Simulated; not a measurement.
# HSE06/6-31G(d) (spherical functions) run of C3H4F2 (SMILES C/C(F)=C\F)

What is the electronic atomisation energy of C3H4F2 at HSE06/6-31G* (spherical functions)? 

The results are computed with an electronic-structure code.

51 further runs of the same task are left out: 51 set aside as unsound or not needed.

## (1) The molecule

C3H4F2 has 9 atoms, charge 0, and is taken as a singlet. SMILES: `C/C(F)=C\F`. Geometry: relaxed at PBE0-D4/def2-TZVP.

Bond lengths: C1–C2 1.476 Å, C2–F3 1.346 Å, C2–C4 1.323 Å, C4–F5 1.339 Å, C1–H6 1.089 Å, C1–H7 1.093 Å, C1–H8 1.093 Å, C4–H9 1.082 Å. Some angles: C1–C2–F3 114.4°, C1–C2–C4 128.4°, F3–C2–C4 117.1°, C2–C4–F5 120.9°, C2–C1–H6 110.3°, C2–C1–H7 110.4°, C2–C1–H8 110.3°, C2–C4–H9 124.5°, F5–C4–H9 114.6°, H6–C1–H7 109.0°.

## (2) The energy at HSE06/6-31G(d) (spherical functions)

File run.yaml:

```yaml
crystal:
  periodic: [false, false, false]
  atoms:
    - {symbol: C, position_ang: [-0.083600, -0.905600, -0.707100]}
    - {symbol: C, position_ang: [0.463600, 0.193800, 0.110900]}
    - {symbol: F, position_ang: [1.803900, 0.306600, 0.067200]}
    - {symbol: C, position_ang: [-0.190800, 1.061800, 0.864700]}
    - {symbol: F, position_ang: [-1.525900, 1.018200, 0.962800]}
    - {symbol: H, position_ang: [-1.168900, -0.934100, -0.623300]}
    - {symbol: H, position_ang: [0.324300, -1.864700, -0.376800]}
    - {symbol: H, position_ang: [0.189000, -0.770100, -1.757300]}
    - {symbol: H, position_ang: [0.276900, 1.847900, 1.441900]}
basis:
  gaussian: {orbitals: 6-31G_st_-spherical.json}
hamiltonian: {xc: {name: HSE06}}
accuracy: high
output: {orbitals: {seedname: orbitals}}
```

The basis set 6-31G* is read from a file made from the Basis Set Exchange's data (not shown).

The run is started by

```console
$ dft run run.yaml --threads 1 --pin off --max-ram 3480MiB --events-out events.jsonl --progress --plain --runs-dir runs
```

Standard output:

```text
Warning: RAYON_NUM_THREADS=1 ignored (pool sized by the plan → 1); use --threads N
Functional definition: HSE06
  name "HSE06"
  parameter a = 0.25
  parameter omega = 0.11/bohr
  exchange = pbe_x - a*pbe_x_sr(omega) + a*exact_x_sr(omega)
  correlation = pbe_c
1853 factors; integrals over basis functions are off by at most 3.1e-9 eV
88 factors; integrals over basis functions are off by at most 1.5e-9 eV
mean field evaluation 1: about -8595.9895 eV, gradient 3.7e1 eV
mean field evaluation 2: about -8596.3052 eV, gradient 3.4e1 eV
mean field evaluation 4: about -8599.0486 eV, gradient 2.0e0 eV
mean field evaluation 8: about -8599.3259 eV, gradient 4.9e-1 eV
mean field evaluation 16: about -8599.3264 eV, gradient 4.3e-5 eV
mean field -8599.32637638 eV, -316.0194154993 hartree, gradient 6.5e-8 eV, S^2 0.000000; 0 other end points of the search recorded, 0 dependent functions left out
reference -8599.32637830 eV, -316.0194155696 hartree; 20, 20 occupied and 58, 58 virtual orbitals, 1853 factors
Total energy: -8599.32637830 eV, -316.0194155696 hartree
```

Wall time 6.9 s (1 thread of Arm Neoverse V2, shared host); peak memory 0.25 GiB.

## (3) The C atom at the same level

File molecule.yaml:

```yaml
crystal:
  periodic: [false, false, false]
  atoms:
    - symbol: C
      position_ang: [0.000000, 0.000000, 0.000000]
basis:
  gaussian:
    orbitals: 6-31G_st_-spherical.json
magnetization:
  spin_polarized: true
  initial_magnetization: 2
hamiltonian:
  xc: {name: HSE06}
accuracy: high
```

The basis set 6-31G* is read from a file made from the Basis Set Exchange's data (not shown).

Run the same way, it converges to -37.79014 Eh (log not shown).

## (4) The F atom at the same level

File molecule.yaml:

```yaml
crystal:
  periodic: [false, false, false]
  atoms:
    - {symbol: F, position_ang: [0.000000, 0.000000, 0.000000]}
basis:
  gaussian: {orbitals: 6-31G_st_-spherical.json}
magnetization: {spin_polarized: true, initial_magnetization: 1}
hamiltonian: {xc: hse06}
accuracy: high
```

The basis set 6-31G* is read from a file made from the Basis Set Exchange's data (not shown).

Run the same way, it converges to -99.61961 Eh (log not shown).

## (5) The H atom at the same level

File in.yaml:

```yaml
crystal:
  periodic: [false, false, false]
  atoms:
    - symbol: H
      position_ang: [0.000000, 0.000000, 0.000000]
basis:
  gaussian:
    orbitals: "6-31G*"
magnetization:
  spin_polarized: true
  initial_magnetization: 1
hamiltonian:
  xc: {name: HSE06}
accuracy: high
```

Run the same way, it converges to -0.49883 Eh (log not shown).

## (6) Outcome

At HSE06/6-31G* (spherical functions):

| quantity | value |
| --- | --- |
| molecule: total energy | -316.01942 Eh |
| molecule: HOMO energy | -6.35 eV |
| molecule: LUMO energy | 0.71 eV |
| molecule: HOMO–LUMO gap | 7.06 eV |
| C atom: total energy | -37.79014 Eh |
| C atom: ⟨S²⟩ | 2.002 |
| F atom: total energy | -99.61961 Eh |
| F atom: ⟨S²⟩ | 0.751 |
| H atom: total energy | -0.49883 Eh |
| H atom: ⟨S²⟩ | 0.750 |
| electronic atomisation energy | 38.490 eV |

Taking the molecule apart into free atoms costs 38.49 eV (888 kcal/mol), before zero-point energy and without spin-orbit coupling.
